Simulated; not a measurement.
# BH4NOSe: rigid scan of one bond length

Aim: a rigid scan of one bond length, for BH4NOSe, run from a script.

All numbers are computed with an electronic-structure code through its Python package. Level of theory: CAM-B3LYP/def2-SVP.

## (1) The system

Bond lengths: N1–B2 1.462 Å, B2–O3 1.429 Å, B2–Se4 1.962 Å, N1–H5 1.099 Å, N1–H6 1.067 Å, O3–H7 1.014 Å, Se4–H8 1.539 Å. Angles: N1–B2–O3 118.7°, N1–B2–Se4 123.1°, O3–B2–Se4 118.2°, B2–N1–H5 107.9°, B2–N1–H6 110.5°, H5–N1–H6 102.7°, B2–O3–H7 107.5°, B2–Se4–H8 90.4°.

The script reads bh4nose.xyz:

```xyz
8

N    -0.28140    1.28680   -0.10360
B     0.33070   -0.03040   -0.26910
O     1.73550   -0.16700   -0.04710
Se   -0.68450   -1.62390   -0.79810
H    -0.78910    1.54390   -1.04410
H    -1.08780    1.23920    0.59390
H     1.87000   -0.38070    0.93470
H    -1.00120   -1.92490    0.67760
```

## (2) The script

The input, run_scan.py:

```python
# -*- coding: utf-8 -*-
"""Stretching a bond of BH4NOSe, the rest held rigid."""

import dft as az
import numpy as np

bh4nose = az.Crystal.molecule_from_extxyz("bh4nose.xyz")

symbols = [site.symbol for site in bh4nose.cartesian_sites]
start = np.array([site.position_ang for site in bh4nose.cartesian_sites])
axis = (start[7] - start[3]) / np.linalg.norm(start[7] - start[3])
moving = [7]
lengths, energies = [1.31, 1.42, 1.54, 1.69, 1.92, 2.31, 2.77, 3.39], []
for length in lengths:
    xyz = start.copy()
    xyz[moving] += (length - np.linalg.norm(start[7] - start[3])) * axis
    point = az.Crystal.molecule()
    for symbol, place in zip(symbols, xyz):
        point = point.atom(symbol, place.tolist())
    calculation = (
        point.calculation()
        .basis(gaussian="def2-SVP")
        .functional("cam_b3lyp")
        .spin("collinear")
    )
    report = calculation.run().report
    energies.append(report["free_energy_ev"])
    print(f"r = {length:6.3f} A  E = {energies[-1]:.5f} eV  <S^2> = {abs(report['mean_field']['state']['spin_squared']):.3f}")

print("energy above the lowest point (eV):", [round(e - min(energies), 3) for e in energies])
```

## (3) The input behind the calls

The engine receives this input (first run):

```yaml
crystal:
  periodic: [false, false, false]
  atoms:
    - { symbol: "N", position_ang: [-0.2814, 1.2868, -0.1036] }
    - { symbol: B, position_ang: [0.3307, -0.0304, -0.2691] }
    - { symbol: O, position_ang: [1.7355, -0.167, -0.0471] }
    - { symbol: Se, position_ang: [-0.6845, -1.6239, -0.7981] }
    - { symbol: H, position_ang: [-0.7891, 1.5439, -1.0441] }
    - { symbol: H, position_ang: [-1.0878, 1.2392, 0.5939] }
    - { symbol: H, position_ang: [1.87, -0.3807, 0.9347] }
    - { symbol: H, position_ang: [-0.9540717503135766, -1.8801080733956002, 0.45800051132852804] }
basis:
  gaussian:
    orbitals: def2-SVP
hamiltonian:
  xc: cam_b3lyp
magnetization:
  spin_polarized: true
```

## (4) The run

On the command line:

```console
python run_scan.py
```

The log of the run:

```text
r =  1.310 A  E = -69619.35717 eV  <S^2> = 0.000
r =  1.420 A  E = -69619.69580 eV  <S^2> = 0.000
r =  1.540 A  E = -69619.67749 eV  <S^2> = 0.000
r =  1.690 A  E = -69619.34464 eV  <S^2> = 0.000
r =  1.920 A  E = -69618.55952 eV  <S^2> = 0.000
r =  2.310 A  E = -69617.21022 eV  <S^2> = 0.258
r =  2.770 A  E = -69616.84453 eV  <S^2> = 1.004
r =  3.390 A  E = -69616.84718 eV  <S^2> = 1.003
energy above the lowest point (eV): [0.339, 0.0, 0.018, 0.351, 1.136, 2.486, 2.851, 2.849]
```

Run time: 1.9 min. Hardware: 1 thread of Arm Neoverse V1, shared host; peak memory 0.38 GiB.

## (5) Inputs of later runs

The engine's inputs for some of the other runs:

Run 3, against run 1:

```diff
@@ -11 +11 @@
-    - { symbol: H, position_ang: [-0.9540717503135766, -1.8801080733956002, 0.45800051132852804] }
+    - { symbol: H, position_ang: [-1.0014011415900061, -1.925091170251316, 0.6785372423251398] }
```

Run 5, against run 1:

```diff
@@ -11 +11 @@
-    - { symbol: H, position_ang: [-0.9540717503135766, -1.8801080733956002, 0.45800051132852804] }
+    - { symbol: H, position_ang: [-1.0795975271771503, -1.9994110694042382, 1.0429022761456288] }
```

Run 7, against run 1:

```diff
@@ -11 +11 @@
-    - { symbol: H, position_ang: [-0.9540717503135766, -1.8801080733956002, 0.45800051132852804] }
+    - { symbol: H, position_ang: [-1.254510494937868, -2.165652949088406, 1.8579293254809333] }
```

## (6) The engine's runs

From the records of these 8 runs:

| run | distance (Å) | energy from run 2 (eV) | <S²> | SCF cycles | CPU time (s) |
| --- | --- | --- | --- | --- | --- |
| 1 | 1.31 | 0.3386 | 0.00 | 18 | 7.2 |
| 2 | 1.42 | 0.0000 | 0.00 | 17 | 7.4 |
| 3 | 1.54 | 0.0183 | 0.00 | 17 | 7.8 |
| 4 | 1.69 | 0.3512 | 0.00 | 19 | 7.5 |
| 5 | 1.92 | 1.1363 | 0.00 | 19 | 7.6 |
| 6 | 2.31 | 2.4856 | 0.26 | 53 | 25 |
| 7 | 2.77 | 2.8513 | 1.00 | 103 | 33 |
| 8 | 3.39 | 2.8486 | 1.00 | 77 | 19 |

## (7) Summary of results

```
                  quantity     value
             runs compared         8
           range of energy  2.851 eV
lowest point, distance (Å)      1.42
```

In words: The curve has its lowest point inside the range, at 1.42. The ends stand 0.339 and 2.85 eV above it. In CPU time, run 7 (distance 2.77) cost about 4.6 times as much as run 1 (distance 1.31). Caveats:
- The rest of the molecule is held rigid at a force-field or estimated start geometry, and the basis set is modest; single-reference methods fail as a bond breaks.
